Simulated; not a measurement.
# In2TeS: further runs on a relaxed guess, part 2 of 4

Aim: for this structure of In2TeS, see whether it has a gap, which orbitals make up the states near it and how charge is shared, tighten the relaxation, compute its phonons and repeat the electronic structure at other levels of theory.

DFT PBE, scalar-relativistic, plane waves, PAW.

## 4. Relaxing to 0.001 eV/Å, on the response runs' mesh and smearing

The input, input.yaml:

```yaml
crystal:
  lattice:
    - [8.3932032, 0.0, 0.0]
    - [0.0, 4.2324951, 0.0]
    - [0.0, 0.0, 6.4059452]
  atoms:
    - { symbol: In, position: [0.25, 0.5, 0.079822] }
    - { symbol: In, position: [0.75, 0.5, 0.920178] }
    - { symbol: In, position: [0.0, 0.0, 0.5] }
    - { symbol: In, position: [0.5, 0.0, 0.5] }
    - { symbol: Te, position: [0.5, 0.0, 0.0] }
    - { symbol: Te, position: [0.0, 0.0, 0.0] }
    - { symbol: S, position: [0.25, 0.5, 0.483068] }
    - { symbol: S, position: [0.75, 0.5, 0.516932] }
basis:
  ecutwfc: 420
kpoints:
  mp_grid: { grid: [6, 10, 6] }
hamiltonian:
  xc: pbe
scf:
  occupations: { method: fermi_dirac, width: 0.15 }
output:
  forces: true
  stress: true
  eigenvalues: true
relax:
  adjacent_minimum: "off"
  f_tol: 0.001
  max_steps: 60
  cell: { stress_tol: 0.01 }
```

Command:

```bash
dft run input.yaml --threads 4 --pin off --max-ram 8192MiB --backend cpu --events-out ev --progress --plain --runs-dir out
```

Standard output:

```text
Warning: RAYON_NUM_THREADS=4 ignored (pool sized by the plan → 4); use --threads N
band count auto-derived: 60 (N_el = 96.0; filled up to band 48; 58 by the electrons, moments and atoms)
Engine: dft, x86_64-unknown-linux-gnu
Pseudopotentials: kind: paw
Pseudopotential: In, paw, valence charge 13, recommended cutoff 420 eV (normal), In.paw
Pseudopotential: Te, paw, valence charge 16, recommended cutoff 420 eV (normal), Te.paw
Pseudopotential: S, paw, valence charge 6, recommended cutoff 420 eV (normal), S.paw
Functional definition: PBE
  parameter kappa = 0.804
  parameter beta = 0.06672455060314922
  exchange = pbe_x(kappa = kappa, mu = beta*pi^2/3)
  correlation = pbe_c(beta = beta)
Crystal: 8 atoms, lattice volume = 227.566 Å³
Basis set: ecut = 420 eV, 4435 PW (Γ), exchange–correlation on 120×60×90 points (8 copies of the dense FFT grid, shifted against one another)
Bands: 60, of which v1, the nominal top of the filled ones, is band 48 counted from 1 (47 counted from 0)
Symmetry: 8 space group operations
Space group: Pmma (ITA 51), of the structure as read, at distance tolerance 6.1e-5 Å
k-points: 96 of 360
Non-local potential: In, projectors of the file, l = 0: 2, l = 1: 2, l = 2: 2, l = 3: 2
Non-local potential: Te, projectors of the file, l = 0: 2, l = 1: 2, l = 2: 2, l = 3: 2
Non-local potential: S, projectors of the file, l = 0: 2, l = 1: 2, l = 2: 2
PAW form: soft (Blöchl's): semilocal exchange-correlation on the pseudo side does not see the compensation charge
PAW one-centre angular grid: In, 590 points (default); XC on 64 Gauss nodes
PAW one-centre angular grid: Te, 590 points (default); XC on 64 Gauss nodes
PAW one-centre angular grid: S, 110 points (default); XC on 64 Gauss nodes
Initial density: superposition of atomic densities (neutral atoms: chi_scale 0, normalization atom), corrected by the library's trained network
Initial wavefunctions: pseudopotential atomic-orbital guess
Functional: x = pbe(κ = 0.804, μ = 0.2195149727645171), c = pbe(β = 0.06672455060314922)
SCF iter   1: F=—  HF=-38158.046291 eV  |F-HF|=—  |Δ(HF+E_count)|=         —  Δρ=1.46e-3  dr2=7.79e-3  ethr=1.77e-3  ⟨swp⟩=8.0  Hψ=23875  notcnv=0  defer=8
preconditioner: auto → LDOS  [metal: Δε(μ)=0.019 eV  Ē_g=13.395 eV  σ=0.150 eV  W_gap=0.03  n_scr=52 (ndim 8)  ℏωp=21.5 eV  f_vac=0.015  D(μ)=3.10/eV (n_scr^D=12)  β→1.0]
SCF iter   2: F=—  HF=-38158.041788 eV  |F-HF|=—  |Δ(HF+E_count)|=   4.50e-3  Δρ=1.20e-3  dr2=2.52e-3  ethr=8.11e-6  ⟨swp⟩=2.0  Hψ=10987  notcnv=0  defer=5
SCF iter   3: F=—  HF=-38158.040718 eV  |F-HF|=—  |Δ(HF+E_count)|=   1.07e-3  Δρ=2.58e-4  dr2=1.79e-4  ethr=2.63e-6  ⟨swp⟩=2.0  Hψ=9376  notcnv=0  defer=5
SCF iter   4: F=—  HF=-38158.040687 eV  |F-HF|=—  |Δ(HF+E_count)|=   3.05e-5  Δρ=7.40e-5  dr2=1.43e-5  ethr=1.87e-7  ⟨swp⟩=2.0  Hψ=9385  notcnv=0  defer=5
SCF iter   5: F=—  HF=-38158.040796 eV  |F-HF|=—  |Δ(HF+E_count)|=   1.09e-4  Δρ=2.27e-5  dr2=1.48e-6  ethr=1.49e-8  ⟨swp⟩=2.0  Hψ=9453  notcnv=0  defer=5
SCF iter   6: F=-38158.040796 eV  HF=-38158.040796 eV  |F-HF|=2.69e-10  |Δ(HF+E_count)|=   1.35e-7  Δρ=5.71e-6  dr2=9.54e-8  ethr=1.04e-10  ⟨swp⟩=6.1  Hψ=28838  notcnv=0
SCF 1 converged in 6 iterations: F = -38158.040796 eV  dr2 = 9.54e-8
relax step   1: F+E_penalty+E_count = -38158.04079628 eV  Δ(F+E_penalty+E_count) = +0.000e0 eV  max|allowed force component| = 2.016e-2 eV/Å  Δτ_max = 0.0000 Å  P = +0.096 GPa  Ω = 227.566 Å³  (6 SCF iters, dr2 threshold 1.00e-7 eV, accepted)
Crystal: 8 atoms, lattice volume = 228.242 Å³
Basis set: ecut = 420 eV, 4443 PW (Γ), exchange–correlation on 120×60×90 points (8 copies of the dense FFT grid, shifted against one another)
Initial density: handed on by an earlier stage of this run
Initial wavefunctions: those handed on with the density
iter 1 solved again at ethr=1.37e-7 eV; its pass at ethr=3.10e-3 eV (dr2=1.31e-4 eV) is discarded
SCF iter   1: F=—  HF=-38158.041080 eV  |F-HF|=—  |Δ(HF+E_count)|=         —  Δρ=2.04e-4  dr2=7.84e-5  ethr=1.37e-7  ⟨swp⟩=3.0  Hψ=28795  notcnv=0
preconditioner: auto → LDOS  [metal: Δε(μ)=0.009 eV  Ē_g=13.383 eV  σ=0.150 eV  W_gap=0.01  n_scr=52 (ndim 8)  ℏωp=21.4 eV  f_vac=0.014  D(μ)=3.10/eV (n_scr^D=12)  β→1.0]
SCF iter   2: F=—  HF=-38158.041239 eV  |F-HF|=—  |Δ(HF+E_count)|=   1.58e-4  Δρ=8.49e-5  dr2=1.82e-5  ethr=8.16e-8  ⟨swp⟩=2.0  Hψ=9433  notcnv=0
SCF iter   3: F=—  HF=-38158.041194 eV  |F-HF|=—  |Δ(HF+E_count)|=   4.45e-5  Δρ=3.59e-5  dr2=4.74e-6  ethr=1.89e-8  ⟨swp⟩=2.0  Hψ=9471  notcnv=0
SCF iter   4: F=—  HF=-38158.041193 eV  |F-HF|=—  |Δ(HF+E_count)|=   1.48e-6  Δρ=7.85e-6  dr2=1.63e-7  ethr=4.94e-9  ⟨swp⟩=2.0  Hψ=9391  notcnv=0
SCF iter   5: F=-38158.041193 eV  HF=-38158.041193 eV  |F-HF|=4.71e-9  |Δ(HF+E_count)|=   2.94e-8  Δρ=1.88e-6  dr2=1.15e-8  ethr=7.42e-11  ⟨swp⟩=6.7  Hψ=23742  notcnv=0
SCF 2 converged in 5 iterations: F = -38158.041193 eV  dr2 = 1.15e-8
relax step   2: F+E_penalty+E_count = -38158.04119268 eV  Δ(F+E_penalty+E_count) = -3.964e-4 eV  max|allowed force component| = 4.765e-3 eV/Å  Δτ_max = 0.0044 Å  P = -0.028 GPa  Ω = 228.242 Å³  energy of the carried Pulay correction = -1.328e-4 eV  (5 SCF iters, dr2 threshold 7.13e-8 eV, accepted)
Crystal: 8 atoms, lattice volume = 228.181 Å³
iter 1 solved again at ethr=1.78e-8 eV; its pass at ethr=3.10e-3 eV (dr2=1.71e-5 eV) is discarded
SCF iter   1: F=—  HF=-38158.041162 eV  |F-HF|=—  |Δ(HF+E_count)|=         —  Δρ=8.15e-5  dr2=1.41e-5  ethr=1.78e-8  ⟨swp⟩=3.0  Hψ=26701  notcnv=0
preconditioner: auto → LDOS  [metal: Δε(μ)=0.010 eV  Ē_g=13.385 eV  σ=0.150 eV  W_gap=0.02  n_scr=52 (ndim 8)  ℏωp=21.4 eV  f_vac=0.014  D(μ)=3.10/eV (n_scr^D=12)  β→1.0]
SCF iter   2: F=—  HF=-38158.041314 eV  |F-HF|=—  |Δ(HF+E_count)|=   1.52e-4  Δρ=3.07e-5  dr2=2.91e-6  ethr=1.47e-8  ⟨swp⟩=2.0  Hψ=9409  notcnv=0
SCF iter   3: F=—  HF=-38158.041274 eV  |F-HF|=—  |Δ(HF+E_count)|=   3.90e-5  Δρ=1.69e-5  dr2=1.16e-6  ethr=3.03e-9  ⟨swp⟩=2.0  Hψ=9482  notcnv=0
SCF iter   4: F=—  HF=-38158.041274 eV  |F-HF|=—  |Δ(HF+E_count)|=   3.38e-7  Δρ=6.02e-6  dr2=1.29e-7  ethr=1.21e-9  ⟨swp⟩=2.0  Hψ=9375  notcnv=0
SCF iter   5: F=-38158.041274 eV  HF=-38158.041274 eV  |F-HF|=3.88e-9  |Δ(HF+E_count)|=   4.22e-8  Δρ=1.14e-6  dr2=4.73e-9  ethr=1.23e-11  ⟨swp⟩=3.4  Hψ=22926  notcnv=0
SCF 3 converged in 5 iterations: F = -38158.041274 eV  dr2 = 4.73e-9
relax step   3: F+E_penalty+E_count = -38158.04127411 eV  Δ(F+E_penalty+E_count) = -8.143e-5 eV  max|allowed force component| = 1.108e-3 eV/Å  Δτ_max = 0.0030 Å  P = -0.002 GPa  Ω = 228.181 Å³  energy of the carried Pulay correction = -1.210e-4 eV  (5 SCF iters, dr2 threshold 1.19e-8 eV, accepted)
Crystal: 8 atoms, lattice volume = 228.210 Å³
Basis set: ecut = 420 eV, 4439 PW (Γ), exchange–correlation on 120×60×90 points (8 copies of the dense FFT grid, shifted against one another)
iter 1 solved again at ethr=8.51e-9 eV; its pass at ethr=3.10e-3 eV (dr2=8.17e-6 eV) is discarded
SCF iter   1: F=—  HF=-38158.041138 eV  |F-HF|=—  |Δ(HF+E_count)|=         —  Δρ=4.48e-5  dr2=6.64e-6  ethr=8.51e-9  ⟨swp⟩=3.0  Hψ=28190  notcnv=0
preconditioner: auto → LDOS  [metal: Δε(μ)=0.009 eV  Ē_g=13.385 eV  σ=0.150 eV  W_gap=0.02  n_scr=52 (ndim 8)  ℏωp=21.4 eV  f_vac=0.014  D(μ)=3.10/eV (n_scr^D=12)  β→1.0]
SCF iter   2: F=—  HF=-38158.041289 eV  |F-HF|=—  |Δ(HF+E_count)|=   1.50e-4  Δρ=1.96e-5  dr2=1.10e-6  ethr=6.92e-9  ⟨swp⟩=2.0  Hψ=9416  notcnv=0
SCF iter   3: F=—  HF=-38158.041288 eV  |F-HF|=—  |Δ(HF+E_count)|=   2.51e-7  Δρ=1.02e-5  dr2=3.94e-7  ethr=1.14e-9  ⟨swp⟩=2.0  Hψ=9489  notcnv=0
SCF iter   4: F=—  HF=-38158.041288 eV  |F-HF|=—  |Δ(HF+E_count)|=   1.24e-7  Δρ=3.31e-6  dr2=3.11e-8  ethr=4.10e-10  ⟨swp⟩=2.0  Hψ=9385  notcnv=0
SCF iter   5: F=—  HF=-38158.041288 eV  |F-HF|=—  |Δ(HF+E_count)|=   1.12e-8  Δρ=5.92e-7  dr2=1.23e-9  ethr=3.24e-11  ⟨swp⟩=2.0  Hψ=9147  notcnv=0
SCF iter   6: F=-38158.041288 eV  HF=-38158.041288 eV  |F-HF|=1.46e-11  |Δ(HF+E_count)|=  3.06e-10  Δρ=8.13e-8  dr2=1.81e-11  ethr=1.01e-12  ⟨swp⟩=4.5  Hψ=19626  notcnv=0
SCF 4 converged in 6 iterations: F = -38158.041288 eV  dr2 = 1.81e-11
relax step   4: F+E_penalty+E_count = -38158.04128825 eV  Δ(F+E_penalty+E_count) = -1.414e-5 eV  max|allowed force component| = 1.590e-3 eV/Å  Δτ_max = 0.0011 Å  P = +0.003 GPa  Ω = 228.210 Å³  energy of the carried Pulay correction = -1.266e-4 eV  (6 SCF iters, dr2 threshold 9.69e-10 eV, accepted)
Crystal: 8 atoms, lattice volume = 228.273 Å³
iter 1 solved again at ethr=6.16e-9 eV; its pass at ethr=3.10e-3 eV (dr2=5.91e-6 eV) is discarded
SCF iter   1: F=—  HF=-38158.041131 eV  |F-HF|=—  |Δ(HF+E_count)|=         —  Δρ=5.34e-5  dr2=5.15e-6  ethr=6.16e-9  ⟨swp⟩=3.0  Hψ=27416  notcnv=0
preconditioner: auto → LDOS  [metal: Δε(μ)=0.008 eV  Ē_g=13.385 eV  σ=0.150 eV  W_gap=0.01  n_scr=52 (ndim 8)  ℏωp=21.4 eV  f_vac=0.014  D(μ)=3.10/eV (n_scr^D=12)  β→1.0]
SCF iter   2: F=—  HF=-38158.041282 eV  |F-HF|=—  |Δ(HF+E_count)|=   1.51e-4  Δρ=3.13e-5  dr2=3.08e-6  ethr=5.36e-9  ⟨swp⟩=2.0  Hψ=9450  notcnv=0
SCF iter   3: F=—  HF=-38158.041281 eV  |F-HF|=—  |Δ(HF+E_count)|=   1.07e-6  Δρ=7.30e-6  dr2=1.93e-7  ethr=3.21e-9  ⟨swp⟩=2.0  Hψ=9420  notcnv=0
SCF iter   4: F=—  HF=-38158.041281 eV  |F-HF|=—  |Δ(HF+E_count)|=   5.03e-8  Δρ=1.45e-6  dr2=4.05e-9  ethr=2.01e-10  ⟨swp⟩=2.0  Hψ=9437  notcnv=0
SCF iter   5: F=—  HF=-38158.041281 eV  |F-HF|=—  |Δ(HF+E_count)|=  2.91e-10  Δρ=2.91e-7  dr2=1.92e-10  ethr=4.22e-12  ⟨swp⟩=2.0  Hψ=9567  notcnv=0
SCF iter   6: F=-38158.041281 eV  HF=-38158.041281 eV  |F-HF|=0.00e0  |Δ(HF+E_count)|=  1.38e-10  Δρ=6.72e-8  dr2=1.15e-11  ethr=1.00e-12  ⟨swp⟩=4.2  Hψ=19369  notcnv=0
SCF 5 converged in 6 iterations: F = -38158.041281 eV  dr2 = 1.15e-11
relax step   5: F+E_penalty+E_count = -38158.04128130 eV  Δ(F+E_penalty+E_count) = +6.949e-6 eV  max|allowed force component| = 3.268e-4 eV/Å  Δτ_max = 0.0016 Å  P = +0.000 GPa  Ω = 228.273 Å³  energy of the carried Pulay correction = -1.391e-4 eV  (6 SCF iters, dr2 threshold 1.58e-10 eV, accepted)
Initial wavefunctions: pseudopotential atomic-orbital guess (no wavefunctions were taken with the density)
iter 1 solved again at ethr=5.91e-7 eV; its pass at ethr=3.10e-3 eV (dr2=5.68e-4 eV) is discarded
SCF iter   1: F=—  HF=-38158.041088 eV  |F-HF|=—  |Δ(HF+E_count)|=         —  Δρ=6.70e-5  dr2=2.37e-7  ethr=5.91e-7  ⟨swp⟩=3.0  Hψ=38912  notcnv=0
eigensolver tolerance schedule: the retry pair's looser diagonalisation over-reported the residual by 2392.77 of it (diagonalisation noise at 0.84 of the residual, at the tolerance the schedule requests for it); recorded, not acted on — ethr = c·dr2/N_el stays at c = 1.0e-1
SCF iter   2: F=—  HF=-38158.041426 eV  |F-HF|=—  |Δ(HF+E_count)|=   3.38e-4  Δρ=3.78e-6  dr2=2.62e-8  ethr=2.47e-10  ⟨swp⟩=2.8  Hψ=10759  notcnv=0
SCF iter   3: F=—  HF=-38158.041426 eV  |F-HF|=—  |Δ(HF+E_count)|=   1.49e-8  Δρ=1.85e-6  dr2=5.86e-9  ethr=2.72e-11  ⟨swp⟩=2.0  Hψ=10424  notcnv=0
SCF iter   4: F=—  HF=-38158.041426 eV  |F-HF|=—  |Δ(HF+E_count)|=   6.10e-9  Δρ=2.13e-7  dr2=8.19e-11  ethr=6.10e-12  ⟨swp⟩=2.0  Hψ=9370  notcnv=0
SCF iter   5: F=—  HF=-38158.041426 eV  |F-HF|=—  |Δ(HF+E_count)|=  2.47e-10  Δρ=6.29e-8  dr2=8.81e-12  ethr=1.00e-12  ⟨swp⟩=1.1  Hψ=5769  notcnv=0
SCF iter   6: F=-38158.041426 eV  HF=-38158.041426 eV  |F-HF|=7.28e-12  |Δ(HF+E_count)|=  7.28e-12  Δρ=1.35e-8  dr2=4.91e-13  ethr=1.00e-12  ⟨swp⟩=7.7  Hψ=27909  notcnv=0
SCF 6 converged in 6 iterations: F = -38158.041426 eV  dr2 = 4.91e-13
relax step   6: F+E_penalty+E_count = -38158.04142620 eV  Δ(F+E_penalty+E_count) = -1.449e-4 eV  max|allowed force component| = 3.189e-4 eV/Å  Δτ_max = 0.0000 Å  P = -0.000 GPa  Ω = 228.273 Å³  stress off target by 1.34e-3 GPa  SCF on the basis re-selected at this cell (its energy is not comparable with the rows above)  (6 SCF iters)
basis re-selected at this cell: Δ(F+E_penalty+E_count) = -1.449e-4 eV, ΔP = -0.000 GPa vs the last step (what re-selecting the basis moved, of the pressure what is left beyond the Pulay correction that the steps carried, after the strain that the cell walked since its last selection, with what the two solves' SCF thresholds leave and, on support functions, any second-order correction that the steps lacked; it is no measure of the basis error at this ecutwfc). This SCF's stress stands 1.34e-3 GPa from its target on what of the cell is left free (relax.cell.stress_tol is 1.00e-2 GPa) and its largest allowed force component is 3.19e-4 eV/Å (relax.f_tol is 1.00e-3 eV/Å): within both
SCF converged after 6 iterations
Free energy (F): -38158.041426 eV
Harris-Foulkes:  -38158.041426 eV  (|F-HF|=7.28e-12)
Internal energy: -38157.810860 eV  (E = F + TS)
E sigma→0 (E₀):  -38157.926143 eV
Entropy (-TS):   -0.230567 eV (-28.821 meV/atom)
Fermi energy:    8.077696 eV
--- Per-component energies (eV) ---
  E_band       = -734.126559
  E_kinetic    = 1535.470674
  E_local      = -7983.633397  (includes V_loc(G=0)·N_el)
  E_nonlocal   = 904.655701
  E_hartree    = 3779.712817
  E_xc         = -1303.019595
  E_vxc        = -778.152382  (∫ρ·V_xc dr)
  E_paw        = -27137.955023  (= ΣΔE_a)
  E_vpaw       = -1971.892570  (= ΣTr[D̂ρ^β])
  E_aug_tail   = -0.000267  (compensation charges beyond the density's cutoff)
  E_ewald      = -7953.041769
  E_smearing   = -0.230567  (= −TS)
  E_closure    = -0.000000  (closes the sum)
  Σ components = -38158.041426   (vs F -38158.041426, Δ=0.00e0)
--- Forces (eV/Å), atoms counted from 1 ---
  atom   1  In     0.00000000     0.00000000    -0.00017445
  atom   2  In     0.00000000     0.00000000     0.00017445
  atom   3  In     0.00000000     0.00000000     0.00000000
  atom   4  In     0.00000000     0.00000000     0.00000000
  atom   5  Te     0.00000000    -0.00000000     0.00000000
  atom   6  Te     0.00000000    -0.00000000     0.00000000
  atom   7  S      0.00000000     0.00000000     0.00031891
  atom   8  S      0.00000000     0.00000000    -0.00031891
  max |Σ_I F_I| component: 6.31e-30 eV/Å
--- Stress (GPa, compression-positive) ---
       -0.001340       0.000000       0.000000
        0.000000       0.000013       0.000000
        0.000000       0.000000       0.000937
  P = ⅓ Tr σ = -0.0001 GPa (-0.001 kbar)
--- Band table (eV; the first three rows and the last of 96) ---
  k-point 0: bands = ["-29.0169", "-29.0168", "-29.0147", "-29.0133", "-28.9788", "-28.9780", "-28.9740", "-28.9739", "-28.9668", "-28.9664", "-6.8037", "-6.7353", "-6.6907", "-6.6526", "-6.6478", "-6.6246", "-6.5937", "-6.5860", "-6.5782", "-6.5761", "-6.3626", "-6.3410", "-6.2858", "-6.2775", "-6.2775", "-6.2666", "-6.2664", "-6.2652", "-6.2475", "-6.2453", "-4.8226", "-4.2587", "-3.3699", "-3.3318", "1.4946", "2.5253", "3.4660", "3.7852", "4.4369", "4.9402", "5.0461", "5.3767", "6.1650", "6.2316", "6.2887", "6.3050", "6.3108", "6.8467", "8.6457", "9.6583", "10.5050", "10.6446", "10.7874", "11.5345", "11.6349", "12.0548", "13.0363", "13.3660", "13.9913", "14.1373"]
  k-point 1: bands = ["-29.0169", "-29.0168", "-29.0147", "-29.0133", "-28.9788", "-28.9780", "-28.9740", "-28.9739", "-28.9668", "-28.9664", "-6.7959", "-6.7355", "-6.6912", "-6.6523", "-6.6476", "-6.6248", "-6.5930", "-6.5867", "-6.5787", "-6.5757", "-6.3630", "-6.3365", "-6.2858", "-6.2776", "-6.2774", "-6.2668", "-6.2665", "-6.2655", "-6.2475", "-6.2447", "-4.7712", "-4.2708", "-3.4552", "-3.3336", "1.4448", "2.2809", "3.2205", "4.2992", "4.7304", "4.7767", "5.1076", "5.5291", "6.0554", "6.0754", "6.2059", "6.2699", "6.8654", "7.0889", "8.7606", "9.6981", "10.2526", "10.3394", "10.7338", "11.5094", "11.6564", "12.0607", "12.3287", "12.6628", "13.7264", "13.7684"]
  k-point 2: bands = ["-29.0169", "-29.0168", "-29.0147", "-29.0133", "-28.9788", "-28.9780", "-28.9740", "-28.9739", "-28.9668", "-28.9663", "-6.7774", "-6.7384", "-6.6920", "-6.6517", "-6.6474", "-6.6253", "-6.5915", "-6.5881", "-6.5795", "-6.5750", "-6.3641", "-6.3275", "-6.2858", "-6.2777", "-6.2773", "-6.2677", "-6.2664", "-6.2661", "-6.2476", "-6.2435", "-4.6298", "-4.3195", "-3.6364", "-3.3373", "1.3365", "1.9333", "3.2082", "4.0821", "5.2317", "5.2344", "5.2792", "5.8300", "5.8450", "6.1873", "6.3048", "6.4937", "6.9039", "7.7128", "9.1245", "9.3812", "10.0152", "10.1274", "10.6278", "11.2077", "11.2827", "11.3779", "11.7002", "11.9001", "13.0001", "13.1926"]
  k-point 95: bands = ["-29.0173", "-29.0173", "-29.0125", "-29.0125", "-28.9784", "-28.9784", "-28.9743", "-28.9743", "-28.9659", "-28.9659", "-6.7681", "-6.7681", "-6.7231", "-6.7231", "-6.6046", "-6.6046", "-6.5959", "-6.5959", "-6.5803", "-6.5803", "-6.3450", "-6.3450", "-6.3109", "-6.3109", "-6.2807", "-6.2807", "-6.2733", "-6.2733", "-6.2313", "-6.2313", "-4.0305", "-4.0305", "-3.0189", "-3.0189", "1.8365", "1.8365", "2.2507", "2.2507", "4.8777", "4.8777", "4.8782", "4.8782", "5.3012", "5.3012", "5.7041", "5.7041", "7.6555", "7.6555", "8.3927", "8.3927", "10.3110", "10.3110", "10.3440", "10.3440", "12.3887", "12.3887", "12.5090", "12.5090", "13.0515", "13.0515"]
--- Relaxed structure (5 steps of the walk, 5 accepted, 1 SCFs on fresh bases) ---
  F+E_penalty+E_count = -38158.04142620 eV   max|allowed force component| = 3.189e-4 eV/Å   (the final SCF, on the basis selected at the relaxed cell)
  cell:  # Å, volume = 228.2734 Å³
    - [8.411233953353612, 0.0, 0.0]
    - [0.0, 4.222285692571274, 0.0]
    - [0.0, 0.0, 6.427588585719186]
  atoms:
    - { symbol: In, position: [0.25000000000000006, 0.5000000000000001, 0.08070603771989504] }
    - { symbol: In, position: [0.75, 0.5000000000000001, 0.9192939622801052] }
    - { symbol: In, position: [5.6917590673150584e-36, 6.310044316574017e-36, 0.5] }
    - { symbol: In, position: [0.5000000000000001, 6.310044316574017e-36, 0.5] }
    - { symbol: Te, position: [0.5000000000000001, -7.90977386162095e-36, -1.692493673666619e-20] }
    - { symbol: Te, position: [-1.1204250132509957e-36, -8.620764770530699e-36, -1.6924936736666188e-20] }
    - { symbol: S, position: [0.25000000000000006, 0.5000000000000001, 0.48313635397146654] }
    - { symbol: S, position: [0.75, 0.5000000000000001, 0.5168636460285335] }
```

It took 2.3 min on 4 threads of Intel Xeon Platinum 8259CL at 2.50GHz (Skylake/Cascade Lake), shared host; peak memory 1.4 GiB.

The steps of the relaxation:

```
step  energy from step 1 (eV/cell)  largest force component (eV/Å)  pressure (GPa)  volume (Å³)
   1                        0.0000                          0.0202            0.10       227.57
   2                       -0.0004                          0.0048           -0.03       228.24
   3                       -0.0005                          0.0011            0.00       228.18
   4                       -0.0005                          0.0016            0.00       228.21
   5                       -0.0005                          0.0003            0.00       228.27
   6                       -0.0006                          0.0003            0.00       228.27
```

Step 1 is the start. Step 6 repeats the geometry before it on a plane-wave basis chosen anew for that cell, so its energy need not be comparable with the rows above.

|  | before | after | change |
| --- | --- | --- | --- |
| a (Å) | 8.393 | 8.411 | +0.2 % |
| b (Å) | 4.232 | 4.222 | -0.2 % |
| c (Å) | 6.406 | 6.428 | +0.3 % |
| volume (Å³/atom) | 28.45 | 28.53 | +0.3 % |
| shortest distance (Å) | 2.583 | 2.587 | +0.1 % |
| space group (0.01 Å) | Pmma | Pmma | same |

Forces and stress were held to the start's 8 operations: a distortion of lower symmetry was not tested.

(Continued in part 3 of 4.)
